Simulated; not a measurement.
# Y2RhC3: a trial structure relaxed, part 3 of 3

Aim: relax Y2RhC3 from this start, ScCo3B2 type (P6/mmm, No. 191), and see where it ends.

DFT PBE, scalar-relativistic, plane waves, PAW. Earlier steps stand in the parts before.

### Step 4. Relaxing cell and atoms

Contents of input.yaml:

```yaml
crystal:
  lattice:
    - [5.5554789015, 0.0, 0.0]
    - [-2.7777394508, 4.8111858589, 0.0]
    - [0.0, 0.0, 3.6869083298]
  atoms:
    - { symbol: "Y", position: [0.3333333333, 0.6666666667, 0.0] }
    - { symbol: "Y", position: [0.6666666667, 0.3333333333, 0.0] }
    - { symbol: Rh, position: [0.0, 0.0, 0.0] }
    - { symbol: C, position: [0.5, 0.0, 0.5] }
    - { symbol: C, position: [0.5, 0.5, 0.5] }
    - { symbol: C, position: [0.0, 0.5, 0.5] }
basis:
  ecutwfc: 420
kpoints:
  mp_grid: { grid: [12, 12, 10] }
hamiltonian:
  xc: pbe
scf:
  occupations: { method: gaussian, width: 0.1 }
output:
  forces: true
  stress: true
  eigenvalues: true
relax:
  adjacent_minimum: "off"
  f_tol: 0.01
  max_steps: 80
  cell: { stress_tol: 0.05 }
```

Started as:

```
$ dft run input.yaml --threads 1 --pin off --max-ram 2560MiB --backend cpu --events-out ev --progress --plain --runs-dir out
```

What it wrote:

```text
Warning: RAYON_NUM_THREADS=1 ignored (pool sized by the plan → 1); use --threads N
Engine: dft, aarch64-unknown-linux-gnu
Pseudopotentials: kind: paw
Pseudopotential: Y, paw, valence charge 11, recommended cutoff 420 eV (normal), Y.paw
Pseudopotential: Rh, paw, valence charge 17, recommended cutoff 420 eV (normal), Rh.paw
Pseudopotential: C, paw, valence charge 4, recommended cutoff 420 eV (normal), C.paw
Functional definition: PBE
  parameter kappa = 0.804
  parameter beta = 0.06672455060314922
  exchange = pbe_x(kappa = kappa, mu = beta*pi^2/3)
  correlation = pbe_c(beta = beta)
Crystal: 6 atoms, lattice volume = 98.545 Å³
Basis set: ecut = 420 eV, 1957 PW (Γ), exchange–correlation on 80×80×50 points (8 copies of the dense FFT grid, shifted against one another)
Bands: 32, of which v1, the nominal top of the filled ones, is band 26 counted from 1 (25 counted from 0)
Symmetry: 24 space group operations
Space group: P6/mmm (ITA 191), of the structure as read, at distance tolerance 4.6e-5 Å
k-points: 114 of 1440
Non-local potential: Y, projectors of the file, l = 0: 3, l = 1: 2, l = 2: 2, l = 3: 1
Non-local potential: Rh, projectors of the file, l = 0: 3, l = 1: 2, l = 2: 2, l = 3: 1
Non-local potential: C, projectors of the file, l = 0: 2, l = 1: 2, l = 2: 1
PAW form: soft (Blöchl's): semilocal exchange-correlation on the pseudo side does not see the compensation charge
PAW one-centre angular grid: Y, 590 points (default); XC on 64 Gauss nodes
PAW one-centre angular grid: Rh, 590 points (default); XC on 64 Gauss nodes
PAW one-centre angular grid: C, 110 points (default); XC on 64 Gauss nodes
Initial density: superposition of atomic densities (neutral atoms: chi_scale 0, normalization atom), corrected by the library's trained network
Initial wavefunctions: pseudopotential atomic-orbital guess
Functional: x = pbe(κ = 0.804, μ = 0.2195149727645171), c = pbe(β = 0.06672455060314922)
SCF iter   1: F=—  HF=-14844.604656 eV  |F-HF|=—  |Δ(HF+E_count)|=         —  Δρ=2.07e-2  dr2=9.15e-1  ethr=1.77e-3  ⟨swp⟩=5.2  Hψ=13822  notcnv=0
preconditioner: auto → Kerker (q_TF=auto, 2.445 Å⁻¹)  [metal: Δε(μ)=0.008 eV  Ē_g=10.469 eV  σ=0.100 eV  W_gap=0.04  n_scr=26 (ndim 8)  ℏωp=23.4 eV  f_vac=0.000  D(μ)=8.85/eV (n_scr^D=112)]
SCF iter   2: F=—  HF=-14844.572028 eV  |F-HF|=—  |Δ(HF+E_count)|=   3.26e-2  Δρ=9.53e-3  dr2=2.24e-1  ethr=1.77e-3  ⟨swp⟩=1.0  Hψ=4560  notcnv=0
SCF iter   3: F=—  HF=-14844.560466 eV  |F-HF|=—  |Δ(HF+E_count)|=   1.16e-2  Δρ=1.65e-3  dr2=6.01e-3  ethr=4.38e-4  ⟨swp⟩=1.0  Hψ=3507  notcnv=0  defer=2
SCF iter   4: F=—  HF=-14844.560209 eV  |F-HF|=—  |Δ(HF+E_count)|=   2.57e-4  Δρ=5.31e-4  dr2=3.31e-4  ethr=1.18e-5  ⟨swp⟩=1.0  Hψ=3507  notcnv=0  defer=2
SCF iter   5: F=—  HF=-14844.560186 eV  |F-HF|=—  |Δ(HF+E_count)|=   2.37e-5  Δρ=1.08e-4  dr2=8.60e-6  ethr=6.50e-7  ⟨swp⟩=2.6  Hψ=5853  notcnv=0  defer=2
SCF iter   6: F=—  HF=-14844.560162 eV  |F-HF|=—  |Δ(HF+E_count)|=   2.39e-5  Δρ=2.56e-5  dr2=4.64e-7  ethr=1.69e-8  ⟨swp⟩=2.6  Hψ=6004  notcnv=0  defer=2
SCF iter   7: F=-14844.560162 eV  HF=-14844.560162 eV  |F-HF|=5.76e-8  |Δ(HF+E_count)|=   1.74e-9  Δρ=1.09e-5  dr2=9.08e-8  ethr=1.96e-10  ⟨swp⟩=8.4  Hψ=14705  notcnv=0
SCF 1 converged in 7 iterations: F = -14844.560162 eV  dr2 = 9.08e-8
relax step   1: F+E_penalty+E_count = -14844.56016180 eV  Δ(F+E_penalty+E_count) = +0.000e0 eV  max|allowed force component| = 1.388e-17 eV/Å  Δτ_max = 0.0000 Å  P = -0.048 GPa  Ω = 98.545 Å³  (7 SCF iters, dr2 threshold 1.00e-7 eV, accepted)
Crystal: 6 atoms, lattice volume = 98.538 Å³
Basis set: ecut = 420 eV, 1981 PW (Γ), exchange–correlation on 80×80×50 points (8 copies of the dense FFT grid, shifted against one another)
Initial density: handed on by an earlier stage of this run
Initial wavefunctions: those handed on with the density
iter 1 solved again at ethr=2.89e-6 eV; its pass at ethr=3.10e-3 eV (dr2=1.47e-3 eV) is discarded
SCF iter   1: F=—  HF=-14844.560401 eV  |F-HF|=—  |Δ(HF+E_count)|=         —  Δρ=7.58e-4  dr2=1.45e-3  ethr=2.89e-6  ⟨swp⟩=2.4  Hψ=17399  notcnv=0
preconditioner: auto → Kerker (q_TF=auto, 2.445 Å⁻¹)  [metal: Δε(μ)=0.007 eV  Ē_g=10.465 eV  σ=0.100 eV  W_gap=0.04  n_scr=26 (ndim 8)  ℏωp=23.4 eV  f_vac=0.000  D(μ)=8.66/eV (n_scr^D=112)]
SCF iter   2: F=—  HF=-14844.560333 eV  |F-HF|=—  |Δ(HF+E_count)|=   6.74e-5  Δρ=3.57e-4  dr2=3.62e-4  ethr=2.85e-6  ⟨swp⟩=1.0  Hψ=3648  notcnv=0
SCF iter   3: F=—  HF=-14844.560304 eV  |F-HF|=—  |Δ(HF+E_count)|=   2.90e-5  Δρ=6.72e-5  dr2=7.85e-6  ethr=7.09e-7  ⟨swp⟩=1.0  Hψ=3648  notcnv=0
SCF iter   4: F=—  HF=-14844.560280 eV  |F-HF|=—  |Δ(HF+E_count)|=   2.41e-5  Δρ=2.13e-5  dr2=4.38e-7  ethr=1.54e-8  ⟨swp⟩=1.0  Hψ=3648  notcnv=0
iter 5 did not close the SCF: its close was put off for the readings that it lacked (scf_convergence_deferred on its scf_iter line)
SCF iter   5: F=-14844.560280 eV  HF=-14844.560280 eV  |F-HF|=2.76e-8  |Δ(HF+E_count)|=   6.92e-8  Δρ=6.32e-6  dr2=4.52e-8  ethr=8.59e-10  ⟨swp⟩=2.0  Hψ=6499  notcnv=0
SCF iter   6: F=-14844.560280 eV  HF=-14844.560280 eV  |F-HF|=1.39e-9  |Δ(HF+E_count)|=  3.57e-10  Δρ=1.52e-6  dr2=3.74e-9  ethr=8.85e-11  ⟨swp⟩=1.5  Hψ=10908  notcnv=0
SCF 2 converged in 6 iterations: F = -14844.560280 eV  dr2 = 3.74e-9
relax step   2: F+E_penalty+E_count = -14844.56028003 eV  Δ(F+E_penalty+E_count) = -1.182e-4 eV  max|allowed force component| = 3.469e-17 eV/Å  Δτ_max = 0.0000 Å  P = +0.037 GPa  Ω = 98.538 Å³  energy of the carried Pulay correction = +2.988e-5 eV  (6 SCF iters, dr2 threshold 8.58e-8 eV, accepted)
Initial wavefunctions: pseudopotential atomic-orbital guess (no wavefunctions were taken with the density)
iter 1 solved again at ethr=4.96e-7 eV; its pass at ethr=3.10e-3 eV (dr2=2.53e-4 eV) is discarded
SCF iter   1: F=—  HF=-14844.560260 eV  |F-HF|=—  |Δ(HF+E_count)|=         —  Δρ=2.92e-5  dr2=4.30e-8  ethr=4.96e-7  ⟨swp⟩=3.0  Hψ=22064  notcnv=0
eigensolver tolerance schedule: the retry pair's looser diagonalisation over-reported the residual by 5874.84 of it (diagonalisation noise at 15.52 of the residual, at the tolerance the schedule requests for it); recorded, not acted on — ethr = c·dr2/N_el stays at c = 1.0e-1
preconditioner: auto → Kerker (q_TF=auto, 2.445 Å⁻¹)  [metal: Δε(μ)=0.005 eV  Ē_g=10.465 eV  σ=0.100 eV  W_gap=0.03  n_scr=26 (ndim 8)  ℏωp=23.4 eV  f_vac=0.000  D(μ)=8.64/eV (n_scr^D=112)]
SCF iter   2: F=—  HF=-14844.560242 eV  |F-HF|=—  |Δ(HF+E_count)|=   1.80e-5  Δρ=1.48e-5  dr2=6.83e-9  ethr=8.44e-11  ⟨swp⟩=2.5  Hψ=6729  notcnv=0
SCF iter   3: F=—  HF=-14844.560244 eV  |F-HF|=—  |Δ(HF+E_count)|=   1.25e-6  Δρ=4.90e-6  dr2=1.12e-9  ethr=1.34e-11  ⟨swp⟩=1.1  Hψ=3790  notcnv=0
SCF iter   4: F=—  HF=-14844.560244 eV  |F-HF|=—  |Δ(HF+E_count)|=   1.54e-7  Δρ=3.06e-7  dr2=1.45e-10  ethr=2.19e-12  ⟨swp⟩=2.6  Hψ=5678  notcnv=0
iter 5 did not close the SCF: its close was put off for the readings that it lacked (scf_convergence_deferred on its scf_iter line)
SCF iter   5: F=-14844.560244 eV  HF=-14844.560244 eV  |F-HF|=5.46e-12  |Δ(HF+E_count)|=    0.00e0  Δρ=1.43e-7  dr2=3.47e-11  ethr=1.00e-12  ⟨swp⟩=1.0  Hψ=3648  notcnv=0
iter 6 did not close the SCF: its close was put off for the readings that it lacked (scf_convergence_deferred on its scf_iter line)
SCF iter   6: F=-14844.560244 eV  HF=-14844.560244 eV  |F-HF|=3.64e-12  |Δ(HF+E_count)|=  2.00e-11  Δρ=3.24e-8  dr2=1.79e-12  ethr=1.00e-12  ⟨swp⟩=1.0  Hψ=3648  notcnv=0
iter 7 did not close the SCF: its close was put off for the readings that it lacked (scf_convergence_deferred on its scf_iter line)
SCF iter   7: F=-14844.560244 eV  HF=-14844.560244 eV  |F-HF|=1.82e-12  |Δ(HF+E_count)|=  1.82e-12  Δρ=9.49e-9  dr2=1.62e-13  ethr=1.00e-12  ⟨swp⟩=1.0  Hψ=3648  notcnv=0
iter 8 did not close the SCF: its close was put off for the readings that it lacked (scf_convergence_deferred on its scf_iter line)
SCF iter   8: F=-14844.560244 eV  HF=-14844.560244 eV  |F-HF|=1.82e-12  |Δ(HF+E_count)|=  5.46e-12  Δρ=3.08e-9  dr2=5.77e-15  ethr=1.00e-12  ⟨swp⟩=1.0  Hψ=3648  notcnv=0
SCF iter   9: F=-14844.560244 eV  HF=-14844.560244 eV  |F-HF|=0.00e0  |Δ(HF+E_count)|=    0.00e0  Δρ=9.73e-10  dr2=5.51e-16  ethr=1.00e-12  ⟨swp⟩=1.0  Hψ=7752  notcnv=0
SCF 3 converged in 9 iterations: F = -14844.560244 eV  dr2 = 5.51e-16
relax step   3: F+E_penalty+E_count = -14844.56024384 eV  Δ(F+E_penalty+E_count) = +3.619e-5 eV  max|allowed force component| = 3.932e-17 eV/Å  Δτ_max = 0.0000 Å  P = +0.037 GPa  Ω = 98.538 Å³  stress off target by 4.54e-2 GPa  SCF on the basis re-selected at this cell (its energy is not comparable with the rows above)  (9 SCF iters)
basis re-selected at this cell: Δ(F+E_penalty+E_count) = +3.619e-5 eV, ΔP = -0.000 GPa vs the last step (what re-selecting the basis moved, of the pressure what is left beyond the Pulay correction that the steps carried, after the strain that the cell walked since its last selection, with what the two solves' SCF thresholds leave and, on support functions, any second-order correction that the steps lacked; it is no measure of the basis error at this ecutwfc). This SCF's stress stands 4.54e-2 GPa from its target on what of the cell is left free (relax.cell.stress_tol is 5.00e-2 GPa) and its largest allowed force component is 3.93e-17 eV/Å (relax.f_tol is 1.00e-2 eV/Å): within both
SCF converged after 9 iterations
Free energy (F): -14844.560244 eV
Harris-Foulkes:  -14844.560244 eV  (|F-HF|=0.00e0)
Internal energy: -14844.517050 eV  (E = F + TS)
E sigma→0 (E₀):  -14844.538647 eV
Entropy (-TS):   -0.043194 eV (-7.199 meV/atom)
Fermi energy:    9.837975 eV
--- Per-component energies (eV) ---
  E_band       = -405.832951
  E_kinetic    = 1432.160178
  E_local      = -3694.310523  (includes V_loc(G=0)·N_el)
  E_nonlocal   = 544.558970
  E_hartree    = 1278.114833
  E_xc         = -706.710843
  E_vxc        = -846.996233  (∫ρ·V_xc dr)
  E_paw        = -9534.583248  (= ΣΔE_a)
  E_vpaw       = -397.475929  (= ΣTr[D̂ρ^β])
  E_aug_tail   = 0.000919  (compensation charges beyond the density's cutoff)
  E_ewald      = -4163.747338
  E_smearing   = -0.043194  (= −TS)
  E_closure    = -0.000000  (closes the sum)
  Σ components = -14844.560244   (vs F -14844.560244, Δ=0.00e0)
--- Forces (eV/Å), atoms counted from 1 ---
  atom   1  Y     -0.00000000    -0.00000000     0.00000000
  atom   2  Y      0.00000000     0.00000000    -0.00000000
  atom   3  Rh     0.00000000     0.00000000     0.00000000
  atom   4  C      0.00000000     0.00000000     0.00000000
  atom   5  C      0.00000000     0.00000000     0.00000000
  atom   6  C      0.00000000    -0.00000000     0.00000000
  max |Σ_I F_I| component: 2.10e-30 eV/Å
--- Stress (GPa, compression-positive) ---
        0.032721       0.000000       0.000000
        0.000000       0.032721       0.000000
        0.000000       0.000000       0.045422
  P = ⅓ Tr σ = 0.0370 GPa (0.370 kbar)
--- Band table (eV; the first three rows and the last of 114) ---
  k-point 0: bands = ["-67.1862", "-35.1411", "-35.1411", "-35.0647", "-30.4944", "-30.3575", "-11.0259", "-11.0259", "-10.5310", "-10.3708", "-10.3708", "-10.2966", "-0.4987", "2.5456", "2.5456", "5.8506", "7.8239", "7.8239", "8.4625", "8.4625", "8.4669", "9.0536", "9.0536", "9.0929", "9.3592", "9.3592", "10.3083", "12.0032", "12.0032", "12.3577", "14.5290", "14.5290"]
  k-point 1: bands = ["-67.1862", "-35.1410", "-35.1410", "-35.0656", "-30.4921", "-30.3555", "-11.0179", "-11.0179", "-10.5837", "-10.3662", "-10.3662", "-10.3345", "-0.3491", "2.4508", "2.4508", "6.0427", "7.7424", "7.7424", "8.3137", "8.4871", "8.4871", "9.1222", "9.1222", "9.1529", "9.4480", "9.4480", "10.3833", "11.7912", "11.7912", "12.3835", "14.6923", "14.6923"]
  k-point 2: bands = ["-67.1861", "-35.1409", "-35.1409", "-35.0679", "-30.4863", "-30.3501", "-10.9968", "-10.9968", "-10.7173", "-10.4322", "-10.3542", "-10.3542", "0.0585", "2.2159", "2.2159", "6.5738", "7.5448", "7.5448", "7.8291", "8.5335", "8.5335", "9.3046", "9.3046", "9.3538", "9.6593", "9.6593", "10.6776", "11.4283", "11.4283", "12.4511", "14.6627", "14.6627"]
  k-point 113: bands = ["-67.1859", "-35.1406", "-35.1406", "-35.0739", "-30.4036", "-30.4036", "-11.0158", "-10.8632", "-10.8632", "-10.6357", "-10.6357", "-10.2415", "1.4675", "1.4675", "1.4909", "7.6253", "7.6253", "8.4154", "8.4154", "8.7655", "8.7923", "9.2038", "9.2508", "9.2508", "9.3811", "9.3811", "9.9983", "11.1939", "11.5248", "11.5248", "14.0707", "14.0707"]
--- Relaxed structure (2 steps of the walk, 2 accepted, 1 SCFs on fresh bases) ---
  F+E_penalty+E_count = -14844.56024384 eV   max|allowed force component| = 3.932e-17 eV/Å   (the final SCF, on the basis selected at the relaxed cell)
  cell:  # Å, volume = 98.5381 Å³
    - [5.559567465666319, 2.888879032541757e-11, 4.305189815291285e-31]
    - [-2.779783732858178, 4.814726659306058, 7.185504561084165e-20]
    - [-4.099456024252372e-34, 5.506396426399541e-20, 3.6812191107482306]
  atoms:
    - { symbol: Y, position: [0.3333333333333333, 0.6666666666666669, 6.46992090692587e-35] }
    - { symbol: Y, position: [0.6666666666666667, 0.33333333333333337, -6.545152545378497e-35] }
    - { symbol: Rh, position: [1.872806313094648e-35, -5.351266662397114e-36, -1.8111358157653425e-71] }
    - { symbol: C, position: [0.49999999999999994, 6.443092898402816e-28, 0.5] }
    - { symbol: C, position: [0.5, 0.5000000000000001, 0.5] }
    - { symbol: C, position: [5.550829208845696e-17, 0.5000000000000001, 0.5] }
```

It took 64 s on 1 thread of Arm Neoverse V1, shared host; peak memory 0.56 GiB.

The steps of the relaxation:

```
step  E - E(step 1) (eV/cell)  largest force component (eV/Å)  pressure (GPa)  volume (Å³)
   1                   0.0000                          0.0000           -0.05        98.55
   2                  -0.0001                          0.0000            0.04        98.54
   3                  -0.0001                          0.0000            0.04        98.54
```

Step 1 is the start. Step 3 repeats the geometry before it on a plane-wave basis chosen anew for that cell, so its energy need not be comparable with the rows above.

|  | before | after | change |
| --- | --- | --- | --- |
| a (Å) | 5.555 | 5.560 | +0.1 % |
| b (Å) | 5.555 | 5.560 | +0.1 % |
| c (Å) | 3.687 | 3.681 | -0.2 % |
| volume (Å³/atom) | 16.42 | 16.42 | 0.0 % |
| shortest distance (Å) | 2.443 | 2.442 | -0.1 % |
| space group (0.01 Å) | P6/mmm | P6/mmm | same |

The run keeps the 24 symmetry operations of the start, so it could not have lowered the symmetry.

### Step 5. Results

What follows sums up all 3 parts. Changes of volume or cell count from the first structure of part 1.

Formation energies count from the elements, computed with the same settings in runs not shown here.

```
                          quantity                                                                       value
                              cell  a = 5.560 Å, b = 5.560 Å, c = 3.681 Å, α = 90.00°, β = 90.00°, γ = 120.00°
                       space group                                                            P6/mmm (No. 191)
                            volume                                                               16.42 Å³/atom
                   gap on the mesh                                                                none (metal)
formation energy from the elements                                                              +1.420 eV/atom
```

The space group stayed P6/mmm, and from the first guess the volume went from 14.57 to 16.42 Å³/atom. The formation energy of +1.42 eV/atom is positive, so the elements lie lower than this structure; another structure of the compound can lie lower.
